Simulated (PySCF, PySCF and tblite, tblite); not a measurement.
# C5H7NO: conformers and averaged spectra

Aim: find the conformers of C5H7NO (`CC(=O)CCC#N`), weigh them, and average their properties.

Computed with tblite 0.8.0 (tight binding) and PySCF 2.14.0 (DFT, with response routines of our own); each step states its level. Atoms count from 0 throughout.

### 1 The starting structure

14 atoms, charge 0, multiplicity 1; geometry from: MMFF94s geometry.

Bonds of the start (Å): C0–C1 1.51, C0–H7 1.11, C0–H8 1.10, C0–H9 1.11, C1–C3 1.52, C1–O2 1.20, C3–C4 1.53, C3–H10 1.10, C3–H11 1.10, C4–C5 1.44, C4–H12 1.10, C4–H13 1.10, C5–N6 1.14.

### 2 GFN2-xTB relaxation, conformer 1

Job settings and geometry (Å):

```
{"job": {"xc": "GFN2-xTB", "basis": "xTB", "kind": "relax"}, "charge": 0, "multiplicity": 1}
C     -2.197100     0.112800     0.438200
C     -0.930700     0.588900    -0.225300
O     -0.854900     1.620500    -0.839400
C      0.255600    -0.341700    -0.043100
C      1.534700     0.262800    -0.637300
C      2.648000    -0.634100    -0.471300
N      3.518100    -1.361800    -0.326100
H     -2.087100     0.228000     1.540800
H     -3.046600     0.725100     0.091500
H     -2.374900    -0.962500     0.218600
H      0.026000    -1.294700    -0.534000
H      0.386200    -0.548700     1.024700
H      1.391900     0.464200    -1.705400
H      1.765700     1.214400    -0.144200
```

Started as:

```
$ OMP_NUM_THREADS=1 python ens_run.py task.json out
```

One launch serves the whole session.

What it wrote:

```text
step      E/eV     max force
  0    -577.19973    0.782
  1    -577.21815    0.367
  2    -577.22333    0.558
  3    -577.22143    0.974
  4    -577.22540    0.104
  5    -577.22553    0.103
  6    -577.22568    0.038
  7    -577.22572    0.022
  8    -577.22575    0.020
  9    -577.22577    0.013
 10    -577.22578    0.008
 11    -577.22579    0.008
 12    -577.22579    0.007
 13    -577.22579    0.004
```

Relaxing gained 0.026 eV and moved the atoms by 0.01 Å on average (rms).

GFN2-xTB relaxation, conformer 2:

Job settings and geometry (Å):

```
{"job": {"xc": "GFN2-xTB", "basis": "xTB", "kind": "relax"}, "charge": 0, "multiplicity": 1}
C     -2.077500     0.001300    -0.566900
C     -0.789700    -0.513800    -0.027400
O     -0.561600    -1.728800     0.086000
C      0.213900     0.522400     0.454300
C      1.632900    -0.041800     0.518000
C      2.178100    -0.205800    -0.845300
N      2.611100    -0.291800    -1.921300
H     -2.603900     0.571800     0.214500
H     -1.884600     0.640800    -1.428600
H     -2.718500    -0.833400    -0.880300
H     -0.101600     0.823100     1.464300
H      0.163000     1.385700    -0.195300
H      2.263200     0.663500     1.074300
H      1.674400    -0.993600     1.047800
```

What it wrote:

```text
step      E/eV     max force
  0    -577.06150    2.883
  1    -576.99154    6.572
  2    -577.14551    2.311
  3    -577.13084    2.561
  4    -577.18050    0.281
  5    -577.18461    0.191
  6    -577.19033    0.292
  7    -577.19201    0.142
  8    -577.19273    0.058
  9    -577.19323    0.073
 10    -577.19364    0.081
 11    -577.19401    0.057
 12    -577.19442    0.060
 13    -577.19485    0.065
 14    -577.19519    0.064
 15    -577.19538    0.032
 16    -577.19538    0.032
 17    -577.19545    0.035
 18    -577.19561    0.062
 19    -577.19561    0.116
 20    -577.19570    0.027
 21    -577.19576    0.026
 22    -577.19582    0.047
 23    -577.19587    0.038
 24    -577.19593    0.023
 25    -577.19603    0.028
 26    -577.19617    0.065
 27    -577.19634    0.079
 28    -577.19653    0.062
 29    -577.19676    0.043
 30    -577.19705    0.065
 31    -577.19738    0.074
 32    -577.19769    0.070
 33    -577.19791    0.040
 34    -577.19808    0.050
 35    -577.19824    0.057
 36    -577.19838    0.042
 37    -577.19852    0.035
 38    -577.19868    0.035
 39    -577.19891    0.062
 40    -577.19920    0.071
 41    -577.19953    0.060
 42    -577.19990    0.055
 43    -577.20033    0.060
 44    -577.20083    0.084
 45    -577.20124    0.072
 46    -577.20103    0.098
 47    -577.20153    0.038
 48    -577.20163    0.029
 49    -577.20181    0.025
 50    -577.20208    0.043
 51    -577.20230    0.043
 52    -577.20248    0.041
 53    -577.20261    0.032
 54    -577.20269    0.023
 55    -577.20275    0.021
 56    -577.20279    0.014
 57    -577.20282    0.011
 58    -577.20284    0.011
 59    -577.20286    0.011
 60    -577.20288    0.013
 61    -577.20290    0.009
 62    -577.20291    0.008
 63    -577.20292    0.007
 64    -577.20292    0.007
 65    -577.20293    0.009
 66    -577.20295    0.011
 67    -577.20296    0.011
 68    -577.20298    0.012
 69    -577.20299    0.011
 70    -577.20301    0.013
 71    -577.20304    0.015
 72    -577.20306    0.014
 73    -577.20309    0.013
 74    -577.20313    0.017
 75    -577.20317    0.020
 76    -577.20323    0.023
 77    -577.20329    0.020
 78    -577.20334    0.018
 79    -577.20337    0.015
 80    -577.20338    0.012
 81    -577.20340    0.018
 82    -577.20341    0.011
 83    -577.20342    0.026
 84    -577.20343    0.023
 85    -577.20344    0.018
 86    -577.20347    0.011
 87    -577.20348    0.011
 88    -577.20350    0.015
 89    -577.20351    0.011
 90    -577.20352    0.008
 91    -577.20352    0.008
 92    -577.20353    0.013
 93    -577.20354    0.011
 94    -577.20355    0.005
 95    -577.20355    0.003
```

Relaxing gained 0.142 eV and moved the atoms by 0.17 Å on average (rms).

**GFN2-xTB relaxation, conformer 3**

Job settings and geometry (Å):

```
{"job": {"xc": "GFN2-xTB", "basis": "xTB", "kind": "relax"}, "charge": 0, "multiplicity": 1}
C      1.666700     0.001600     0.790700
C      0.850100     0.749800    -0.255100
O      1.052000     1.938600    -0.455900
C     -0.173700    -0.027200    -1.049200
C     -1.238100    -0.690400    -0.166100
C     -2.078700     0.299300     0.515900
N     -2.739200     1.067300     1.077600
H      2.036000    -0.928500     0.375000
H      2.521900     0.608800     1.091900
H      1.035700    -0.194200     1.674400
H      0.362200    -0.798600    -1.617600
H     -0.639500     0.644400    -1.762600
H     -1.881300    -1.310700    -0.799700
H     -0.774800    -1.360700     0.558500
```

What it wrote:

```text
step      E/eV     max force
  0    -577.04965    2.097
  1    -577.00036    5.425
  2    -577.09298    1.254
  3    -577.09050    1.692
  4    -577.11091    0.236
  5    -577.11480    0.172
  6    -577.11966    0.269
  7    -577.12089    0.118
  8    -577.12138    0.058
  9    -577.12177    0.080
 10    -577.12219    0.091
 11    -577.12261    0.058
 12    -577.12308    0.056
 13    -577.12358    0.071
 14    -577.12403    0.090
 15    -577.12436    0.060
 16    -577.12461    0.052
 17    -577.12491    0.062
 18    -577.12528    0.086
 19    -577.12566    0.086
 20    -577.12597    0.051
 21    -577.12624    0.060
 22    -577.12653    0.081
 23    -577.12692    0.071
 24    -577.12743    0.066
 25    -577.12805    0.065
 26    -577.12875    0.083
 27    -577.12945    0.085
 28    -577.13006    0.077
 29    -577.13058    0.059
 30    -577.13106    0.077
 31    -577.13159    0.089
 32    -577.13212    0.072
 33    -577.13257    0.052
 34    -577.13298    0.074
 35    -577.13353    0.119
 36    -577.13431    0.129
 37    -577.13523    0.095
 38    -577.13606    0.074
 39    -577.13674    0.071
 40    -577.13737    0.105
 41    -577.13808    0.092
 42    -577.13888    0.078
 43    -577.13956    0.157
 44    -577.14045    0.158
 45    -577.14131    0.140
 46    -577.14285    0.050
 47    -577.14334    0.079
 48    -577.14406    0.059
 49    -577.14445    0.072
 50    -577.14483    0.047
 51    -577.14511    0.056
 52    -577.14533    0.051
 53    -577.14562    0.073
 54    -577.14600    0.081
 55    -577.14643    0.058
 56    -577.14679    0.037
 57    -577.14679    0.037
 58    -577.14689    0.047
 59    -577.14707    0.108
 60    -577.14717    0.112
 61    -577.14733    0.058
 62    -577.14748    0.029
 63    -577.14762    0.047
 64    -577.14777    0.049
 65    -577.14795    0.042
 66    -577.14812    0.048
 67    -577.14831    0.044
 68    -577.14851    0.049
 69    -577.14878    0.051
 70    -577.14912    0.059
 71    -577.14951    0.074
 72    -577.14988    0.066
 73    -577.15020    0.056
 74    -577.15047    0.051
 75    -577.15073    0.044
 76    -577.15096    0.048
 77    -577.15116    0.036
 78    -577.15134    0.034
 79    -577.15154    0.040
 80    -577.15180    0.062
 81    -577.15212    0.069
 82    -577.15241    0.047
 83    -577.15260    0.032
 84    -577.15272    0.029
 85    -577.15281    0.042
 86    -577.15294    0.044
 87    -577.15309    0.036
 88    -577.15324    0.035
 89    -577.15335    0.033
 90    -577.15344    0.032
 91    -577.15353    0.025
 92    -577.15360    0.021
 93    -577.15365    0.017
 94    -577.15369    0.018
 95    -577.15373    0.018
 96    -577.15376    0.013
 97    -577.15378    0.011
 98    -577.15380    0.012
 99    -577.15382    0.013
100    -577.15385    0.017
101    -577.15389    0.017
102    -577.15394    0.017
103    -577.15398    0.015
104    -577.15402    0.015
105    -577.15408    0.023
106    -577.15417    0.026
107    -577.15426    0.023
108    -577.15436    0.029
109    -577.15445    0.029
110    -577.15457    0.029
111    -577.15470    0.037
112    -577.15481    0.032
113    -577.15493    0.028
114    -577.15505    0.034
115    -577.15518    0.033
116    -577.15528    0.035
117    -577.15532    0.024
118    -577.15534    0.031
119    -577.15536    0.017
120    -577.15538    0.009
121    -577.15539    0.026
122    -577.15540    0.013
123    -577.15541    0.006
124    -577.15541    0.006
125    -577.15542    0.008
126    -577.15543    0.007
127    -577.15544    0.008
128    -577.15545    0.009
129    -577.15546    0.009
130    -577.15547    0.008
131    -577.15548    0.006
132    -577.15548    0.006
133    -577.15549    0.007
134    -577.15550    0.007
135    -577.15550    0.006
136    -577.15551    0.005
137    -577.15551    0.004
138    -577.15551    0.004
139    -577.15551    0.004
```

The energy fell by 0.106 eV, and the atoms moved 0.37 Å (root mean square).

### 3 Shieldings, conformer 1: mPW1PW91/pcSseg-1 in benzene

Job settings and geometry (Å):

```
{"job": {"xc": "mPW1PW91", "basis": "pcSseg-1", "solvent": "benzene", "kind": "nmr", "pop": true}, "charge": 0, "multiplicity": 1}
C     -2.195852     0.111839     0.439301
C     -0.930310     0.588035    -0.224661
O     -0.855607     1.619116    -0.839832
C      0.256412    -0.341318    -0.043310
C      1.534144     0.261861    -0.636189
C      2.647984    -0.633843    -0.471082
N      3.517368    -1.361898    -0.326654
H     -2.093995     0.224365     1.517528
H     -3.039443     0.709046     0.104026
H     -2.374551    -0.938697     0.225674
H      0.027640    -1.291522    -0.533267
H      0.387735    -0.548060     1.021415
H      1.390246     0.463124    -1.701416
H      1.763201     1.211216    -0.144019
```

What it wrote:

```text
coarse grid: 11920 points
cycle   1  E = -324.3971386389  dE =  9.539e-01  |g| = 8.485e-01  |ddm| = 3.384e+00
cycle   2  E = -323.9837133648  dE =  4.134e-01  |g| = 1.684e+00  |ddm| = 2.322e+00
cycle   3  E = -324.5393575216  dE = -5.556e-01  |g| = 1.394e-01  |ddm| = 1.716e+00
cycle   4  E = -324.5435806205  dE = -4.223e-03  |g| = 5.324e-02  |ddm| = 1.328e-01
cycle   5  E = -324.5441079322  dE = -5.273e-04  |g| = 2.637e-02  |ddm| = 4.846e-02
cycle   6  E = -324.5442413787  dE = -1.334e-04  |g| = 5.709e-03  |ddm| = 2.015e-02
cycle   7  E = -324.5442479353  dE = -6.557e-06  |g| = 1.509e-03  |ddm| = 4.048e-03
final grid: 115848 points
cycle   8  E = -324.5974879824  dE = -2.745e-05  |g| = 8.887e-03  |ddm| = 2.492e-02
cycle   9  E = -324.5974554649  dE =  3.252e-05  |g| = 1.596e-02  |ddm| = 1.776e-02
cycle  10  E = -324.5975033313  dE = -4.787e-05  |g| = 1.621e-03  |ddm| = 1.224e-02
cycle  11  E = -324.5975038695  dE = -5.382e-07  |g| = 1.173e-04  |ddm| = 1.149e-03
cycle  12  E = -324.5975038723  dE = -2.803e-09  |g| = 5.685e-05  |ddm| = 1.800e-04
cycle  13  E = -324.5975038730  dE = -7.695e-10  |g| = 1.055e-05  |ddm| = 5.461e-05
converged SCF energy = -324.5975038730

GIAO shielding tensors (ppm)
atom      isotropic    diamagn.    paramagn.     s11        s22        s33       span
  0 C      154.157     251.028     -96.871    132.475    137.087    192.911     60.436
  1 C      -26.881     250.118    -276.998   -108.601    -73.142    101.101    209.702
  2 O     -307.445     402.047    -709.492   -874.414   -404.055    356.135   1230.549
  3 C      142.589     255.641    -113.052    120.438    127.047    180.281     59.844
  4 C      174.214     246.998     -72.783    164.615    172.597    185.432     20.817
  5 C       59.279     258.848    -199.569    -61.578    -54.227    293.643    355.221
  6 N      -22.480     340.585    -363.064   -186.114   -183.580    302.255    488.370
  7 H       29.397      29.385       0.012     26.361     28.562     33.267      6.906
  8 H       29.634      28.205       1.429     26.144     27.697     35.063      8.919
  9 H       29.263      29.868      -0.605     25.883     29.646     32.260      6.377
 10 H       28.977      32.926      -3.949     24.945     29.422     32.563      7.618
 11 H       28.849      33.526      -4.677     24.757     29.185     32.605      7.848
 12 H       29.174      28.278       0.895     24.035     28.608     34.878     10.843
 13 H       29.385      28.600       0.785     24.473     28.635     35.046     10.573
```

Wall time 21 s (1 thread of Arm Neoverse V1, shared host); peak memory 0.82 GiB.

In short: HOMO -7.76 eV, LUMO -0.69 eV; dipole 4.24 D.

The fields below are evaluated on a grid from the run's orbitals.

Frontier orbitals at mPW1PW91/pcSseg-1, with the share of their density that lies nearest to each atom:

| orbital | energy (eV) | lies on |
| --- | --- | --- |
| HOMO | -7.76 | O2 61 %; C0, C3 about 10 % each; C1 8 % |
| LUMO | -0.69 | C1 46 %; O2 30 % |

ELF in a plane through or near 8 of the atoms.

Ten even steps from ' ' (0.00) to '@' (1.00):
```
                                                        
                                                        
                                                        
                                                        
      ..==++==::..                                      
    ..##%%@@%%**--        ..        ::..                
    ::%%@@@@####++::    ::==::    ::++++::              
    --%%@@--==%%##==  ..++##==    ==##**--              
    ::##%%++**##::**::--==::==::..==++++--..            
      ==****%%..##@@**%%++++##****##==::####++          
      ::--++##**####..**%%++@@====@@++##@@@@@@--        
        ..--====++--**::++::++::--**++@@@@@@@@--        
            ..  ..++**++..  ==%%##==  ==@@@@%%..        
                  ==++--  ..%%--++##::  --++::          
                  ....    ==@@++**@@**                  
                          --##%%%%##++                  
                            --------..                  
                                                        
                                                        
                                                        
```
The map spans 12.5 Å across and 8.7 Å up, centred on the molecule. Atoms in the plane (x, y in Å): C0 (2.3, 0.2), C1 (1.0, -0.5), O2 (0.9, -1.7), C3 (-0.3, 0.3), C4 (-1.6, -0.5), C5 (-2.7, 0.3), N6 (-3.6, 1.0), H8 (3.1, -0.5).

On the surface of density 0.002 e/bohr³ the electrostatic potential runs from -1.96 V near N6 to 1.61 V near H11.

### 4 Single-point energy, conformer 1: PBE0/def2-SVP in benzene

Changed since step 3:

```diff
@@ -1,2 +1,2 @@
-{"job": {"xc": "mPW1PW91", "basis": "pcSseg-1", "solvent": "benzene", "kind": "nmr", "pop": true}, "charge": 0, "multiplicity": 1}
+{"job": {"xc": "PBE0", "basis": "def2-SVP", "solvent": "benzene", "kind": "sp"}, "charge": 0, "multiplicity": 1}
 C     -2.195852     0.111839     0.439301
```

What it wrote:

```text
coarse grid: 11920 points
cycle   1  E = -323.8996066622  dE =  9.100e-01  |g| = 8.243e-01  |ddm| = 4.042e+00
cycle   2  E = -323.4875714649  dE =  4.120e-01  |g| = 1.651e+00  |ddm| = 3.253e+00
cycle   3  E = -324.0404282209  dE = -5.529e-01  |g| = 1.271e-01  |ddm| = 2.411e+00
cycle   4  E = -324.0440619130  dE = -3.634e-03  |g| = 5.029e-02  |ddm| = 1.609e-01
cycle   5  E = -324.0445461419  dE = -4.842e-04  |g| = 2.471e-02  |ddm| = 5.328e-02
cycle   6  E = -324.0446681246  dE = -1.220e-04  |g| = 5.465e-03  |ddm| = 2.226e-02
cycle   7  E = -324.0446744568  dE = -6.332e-06  |g| = 1.377e-03  |ddm| = 4.933e-03
final grid: 115848 points
cycle   8  E = -324.0948026509  dE = -1.663e-05  |g| = 1.160e-02  |ddm| = 3.329e-02
cycle   9  E = -324.0947426270  dE =  6.002e-05  |g| = 2.103e-02  |ddm| = 3.182e-02
cycle  10  E = -324.0948305202  dE = -8.789e-05  |g| = 1.967e-03  |ddm| = 2.227e-02
cycle  11  E = -324.0948313712  dE = -8.511e-07  |g| = 1.431e-04  |ddm| = 2.039e-03
cycle  12  E = -324.0948313752  dE = -3.991e-09  |g| = 7.458e-05  |ddm| = 2.566e-04
cycle  13  E = -324.0948313760  dE = -7.976e-10  |g| = 4.939e-05  |ddm| = 8.465e-05
cycle  14  E = -324.0948313765  dE = -5.281e-10  |g| = 6.260e-06  |ddm| = 4.051e-05
converged SCF energy = -324.0948313765
```

Run time: 6.2 s. Hardware: 1 thread of Arm Neoverse V1, shared host; peak memory 0.58 GiB.

Key values: HOMO -7.57 eV, LUMO -0.52 eV; dipole 4.09 D.

### 5 Shieldings, conformer 2: mPW1PW91/pcSseg-1 in benzene

Job settings and geometry (Å):

```
{"job": {"xc": "mPW1PW91", "basis": "pcSseg-1", "solvent": "benzene", "kind": "nmr", "pop": false}, "charge": 0, "multiplicity": 1}
C     -2.052518    -0.010736    -0.583225
C     -0.793145    -0.563587     0.025322
O     -0.580196    -1.740349     0.154640
C      0.196895     0.495256     0.488811
C      1.631238    -0.048045     0.503250
C      2.159280    -0.095158    -0.836783
N      2.557896    -0.103652    -1.907733
H     -2.434992     0.818126     0.007413
H     -1.819085     0.361451    -1.579956
H     -2.804376    -0.790537    -0.668257
H     -0.093784     0.773850     1.505988
H      0.120449     1.383905    -0.139378
H      2.283997     0.582116     1.112466
H      1.627662    -1.063111     0.911743
```

What it wrote:

```text
coarse grid: 11920 points
cycle   1  E = -324.3953385419  dE =  9.553e-01  |g| = 8.496e-01  |ddm| = 3.342e+00
cycle   2  E = -323.9709062258  dE =  4.244e-01  |g| = 1.701e+00  |ddm| = 2.274e+00
cycle   3  E = -324.5379015433  dE = -5.670e-01  |g| = 1.427e-01  |ddm| = 1.688e+00
cycle   4  E = -324.5423353595  dE = -4.434e-03  |g| = 5.410e-02  |ddm| = 1.365e-01
cycle   5  E = -324.5428739973  dE = -5.386e-04  |g| = 2.732e-02  |ddm| = 4.737e-02
cycle   6  E = -324.5430179985  dE = -1.440e-04  |g| = 5.423e-03  |ddm| = 1.992e-02
cycle   7  E = -324.5430238495  dE = -5.851e-06  |g| = 1.502e-03  |ddm| = 3.791e-03
final grid: 115848 points
cycle   8  E = -324.5957537955  dE = -2.453e-05  |g| = 8.885e-03  |ddm| = 2.377e-02
cycle   9  E = -324.5957198119  dE =  3.398e-05  |g| = 1.620e-02  |ddm| = 1.737e-02
cycle  10  E = -324.5957690827  dE = -4.927e-05  |g| = 1.521e-03  |ddm| = 1.205e-02
cycle  11  E = -324.5957695583  dE = -4.755e-07  |g| = 1.168e-04  |ddm| = 1.062e-03
cycle  12  E = -324.5957695602  dE = -1.879e-09  |g| = 8.169e-05  |ddm| = 1.622e-04
cycle  13  E = -324.5957695614  dE = -1.191e-09  |g| = 4.061e-05  |ddm| = 6.886e-05
cycle  14  E = -324.5957695617  dE = -3.413e-10  |g| = 6.265e-06  |ddm| = 3.042e-05
converged SCF energy = -324.5957695617

GIAO shielding tensors (ppm)
atom      isotropic    diamagn.    paramagn.     s11        s22        s33       span
  0 C      152.169     252.120     -99.951    129.251    136.387    190.869     61.618
  1 C      -27.215     250.920    -278.136   -111.097    -73.332    102.783    213.880
  2 O     -303.700     402.941    -706.641   -864.412   -413.026    366.336   1230.748
  3 C      143.535     254.339    -110.804    125.779    134.248    170.577     44.798
  4 C      174.604     249.390     -74.786    164.665    172.227    186.921     22.256
  5 C       59.117     260.858    -201.740    -62.281    -53.425    293.057    355.339
  6 N      -20.012     341.099    -361.111   -187.183   -178.240    305.386    492.569
  7 H       29.245      29.960      -0.715     25.986     29.374     32.375      6.389
  8 H       29.333      30.297      -0.965     26.557     28.552     32.890      6.334
  9 H       29.561      28.847       0.714     25.985     27.666     35.032      9.047
 10 H       29.365      31.597      -2.233     25.399     28.378     34.317      8.918
 11 H       28.815      33.543      -4.728     25.209     28.868     32.368      7.159
 12 H       29.506      27.292       2.214     24.534     27.624     36.360     11.826
 13 H       28.505      29.195      -0.690     24.932     26.268     34.313      9.381
```

It took 14 s on 1 thread of Arm Neoverse V1, shared host; peak memory 0.84 GiB.

Key values: HOMO -7.72 eV, LUMO -0.68 eV; dipole 5.53 D.

### 6 Single-point energy, conformer 2: PBE0/def2-SVP in benzene

Changed since step 5:

```diff
@@ -1,2 +1,2 @@
-{"job": {"xc": "mPW1PW91", "basis": "pcSseg-1", "solvent": "benzene", "kind": "nmr", "pop": false}, "charge": 0, "multiplicity": 1}
+{"job": {"xc": "PBE0", "basis": "def2-SVP", "solvent": "benzene", "kind": "sp"}, "charge": 0, "multiplicity": 1}
 C     -2.052518    -0.010736    -0.583225
```

What it wrote:

```text
coarse grid: 11920 points
cycle   1  E = -323.8980640457  dE =  9.115e-01  |g| = 8.249e-01  |ddm| = 4.024e+00
cycle   2  E = -323.4763337509  dE =  4.217e-01  |g| = 1.666e+00  |ddm| = 3.070e+00
cycle   3  E = -324.0390580268  dE = -5.627e-01  |g| = 1.301e-01  |ddm| = 2.285e+00
cycle   4  E = -324.0428644750  dE = -3.806e-03  |g| = 5.125e-02  |ddm| = 1.696e-01
cycle   5  E = -324.0433562158  dE = -4.917e-04  |g| = 2.602e-02  |ddm| = 5.353e-02
cycle   6  E = -324.0434927586  dE = -1.365e-04  |g| = 5.139e-03  |ddm| = 2.249e-02
cycle   7  E = -324.0434982846  dE = -5.526e-06  |g| = 1.386e-03  |ddm| = 4.780e-03
final grid: 115848 points
cycle   8  E = -324.0931554233  dE = -1.284e-05  |g| = 1.163e-02  |ddm| = 3.538e-02
cycle   9  E = -324.0930933680  dE =  6.206e-05  |g| = 2.128e-02  |ddm| = 2.984e-02
cycle  10  E = -324.0931833445  dE = -8.998e-05  |g| = 1.897e-03  |ddm| = 2.096e-02
cycle  11  E = -324.0931841360  dE = -7.915e-07  |g| = 1.568e-04  |ddm| = 1.923e-03
cycle  12  E = -324.0931841388  dE = -2.771e-09  |g| = 1.215e-04  |ddm| = 2.431e-04
cycle  13  E = -324.0931841416  dE = -2.806e-09  |g| = 4.792e-05  |ddm| = 1.098e-04
cycle  14  E = -324.0931841421  dE = -5.081e-10  |g| = 5.814e-06  |ddm| = 4.550e-05
converged SCF energy = -324.0931841421
```

Wall time 6.3 s (1 thread of Arm Neoverse V1, shared host); peak memory 0.59 GiB.

This run: HOMO -7.53 eV, LUMO -0.51 eV; dipole 5.27 D.

(Continued in part 2 of 2.)
